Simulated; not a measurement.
# HfMnN2: a trial structure relaxed

Where does this trial cell of HfMnN2 go when cell and atoms are let free?

Method: DFT PBE, scalar-relativistic, plane waves, PAW.

### Step 1. The structure to begin with

Symmetry: P6/mmm, No. 191, hexagonal system. Conventional cell: a = 3.336 Å, b = 3.336 Å, c = 5.315 Å, α = 90.00°, β = 90.00°, γ = 120.00°. Hf (site symmetry 6/mmm) is surrounded by 2 N at 1.37 Å. Mn (site symmetry 6/mmm) is surrounded by 2 N at 1.28 Å. Around N (site symmetry 6mm) lie 1 Mn at 1.28 Å and 1 Hf at 1.37 Å.

As a file:

```
Hf Mn N
1.0
     3.33566    0.00000    0.00000
    -1.66783    2.88877    0.00000
     0.00000    0.00000    5.31540
Hf Mn N
1 1 2
Direct
  0.00000 0.00000 0.00000
  0.00000 0.00000 0.50000
  0.00000 0.00000 0.25826
  0.00000 0.00000 0.74174
```

Recipe of the guess: random cell by space group and Wyckoff sites (P6/mmm, No. 191). Its size is a rough estimate.

### Step 2. The guess as it stands, on a coarse mesh

The input, input.yaml:

```yaml
crystal:
  lattice:
    - [3.33566385, 0.0, 0.0]
    - [-1.66783193, 2.88876963, 0.0]
    - [0.0, 0.0, 5.31539777]
  atoms:
    - { symbol: Hf, position: [0.0, 0.0, 0.0] }
    - { symbol: Mn, position: [0.0, 0.0, 0.5], spin: 4.0 }
    - { symbol: "N", position: [0.0, 0.0, 0.25825629] }
    - { symbol: "N", position: [0.0, 0.0, 0.74174371] }
basis:
  ecutwfc: 420
kpoints:
  mp_grid: { grid: [6, 6, 4] }
hamiltonian:
  xc: pbe
scf:
  occupations: { method: gaussian, width: 0.1 }
  lower_state_search: "off"
output:
  forces: true
  stress: true
  eigenvalues: true
  populations: true
magnetization:
  spin_polarized: true
```

Command:

```bash
$ dft run input.yaml --threads 1 --pin off --max-ram 2560MiB --backend cpu --events-out ev --progress --plain --runs-dir out
```

The log of the run, shortened:

```text
Warning: RAYON_NUM_THREADS=1 ignored (pool sized by the plan → 1); use --threads N
[...]
Pseudopotentials: kind: paw
Pseudopotential: Hf, paw, valence charge 26, recommended cutoff 420 eV (normal), Hf.paw
Pseudopotential: Mn, paw, valence charge 15, recommended cutoff 420 eV (normal), Mn.paw
Pseudopotential: N, paw, valence charge 5, recommended cutoff 420 eV (normal), N.paw
Functional definition: PBE
[...]
Crystal: 4 atoms, lattice volume = 51.219 Å³
Basis set: ecut = 420 eV, 989 PW (Γ), exchange–correlation on 48×48×72 points (8 copies of the dense FFT grid, shifted against one another)
Bands: 33, of which v1, the nominal top of the filled ones, is band 26 counted from 1 (25 counted from 0)
Symmetry: 24 space group operations
[...]
Fermi energy:    15.121326 eV
[...]
--- Forces (eV/Å), atoms counted from 1 ---
  atom   1  Hf     0.00000000    -0.00000000     0.00000000
  atom   2  Mn     0.00000000     0.00000000     0.00000000
  atom   3  N      0.00000000     0.00000000    -0.26895017
  atom   4  N      0.00000000     0.00000000     0.26895017
[...]
--- Stress (GPa, compression-positive) ---
       -1.609353      -0.000000       0.000000
       -0.000000      -1.609353       0.000000
        0.000000       0.000000     715.090852
  P = ⅓ Tr σ = 237.2907 GPa (2372.907 kbar)
--- Band table (eV; the first three rows and the last of 42) ---
[...]
--- Löwdin populations: 4 sites ---
  site symbol       q [e]    m [muB]
     0     Hf     25.7153    -0.0806
     1     Mn     14.9187     1.4462
     2      N      5.0285    -0.0248
     3      N      5.0285    -0.0248
  spilling = 0.006059 (of n_electrons = 51.000000)
```

Run time: 15 s. Hardware: 1 thread of Intel Xeon Platinum 8259CL at 2.50GHz (Skylake/Cascade Lake), shared host; peak memory 0.4 GiB.

Per atom:

```tsv
atom	moment in the atom's sphere (μB)	Löwdin electrons
Hf1	0.00	25.72
Mn2	0.81	14.92
N3	-0.01	5.03
N4	-0.01	5.03
```

The Löwdin counts miss 0.31 of the 51 electrons, which the atomic orbitals do not span, so they are no charges.

From the probe: pressure 237.3 GPa, largest force 0.27 eV/Å, gap on this mesh none (metal). A cheap, loose relaxation comes first.

(Continued in part 2 of 4.)
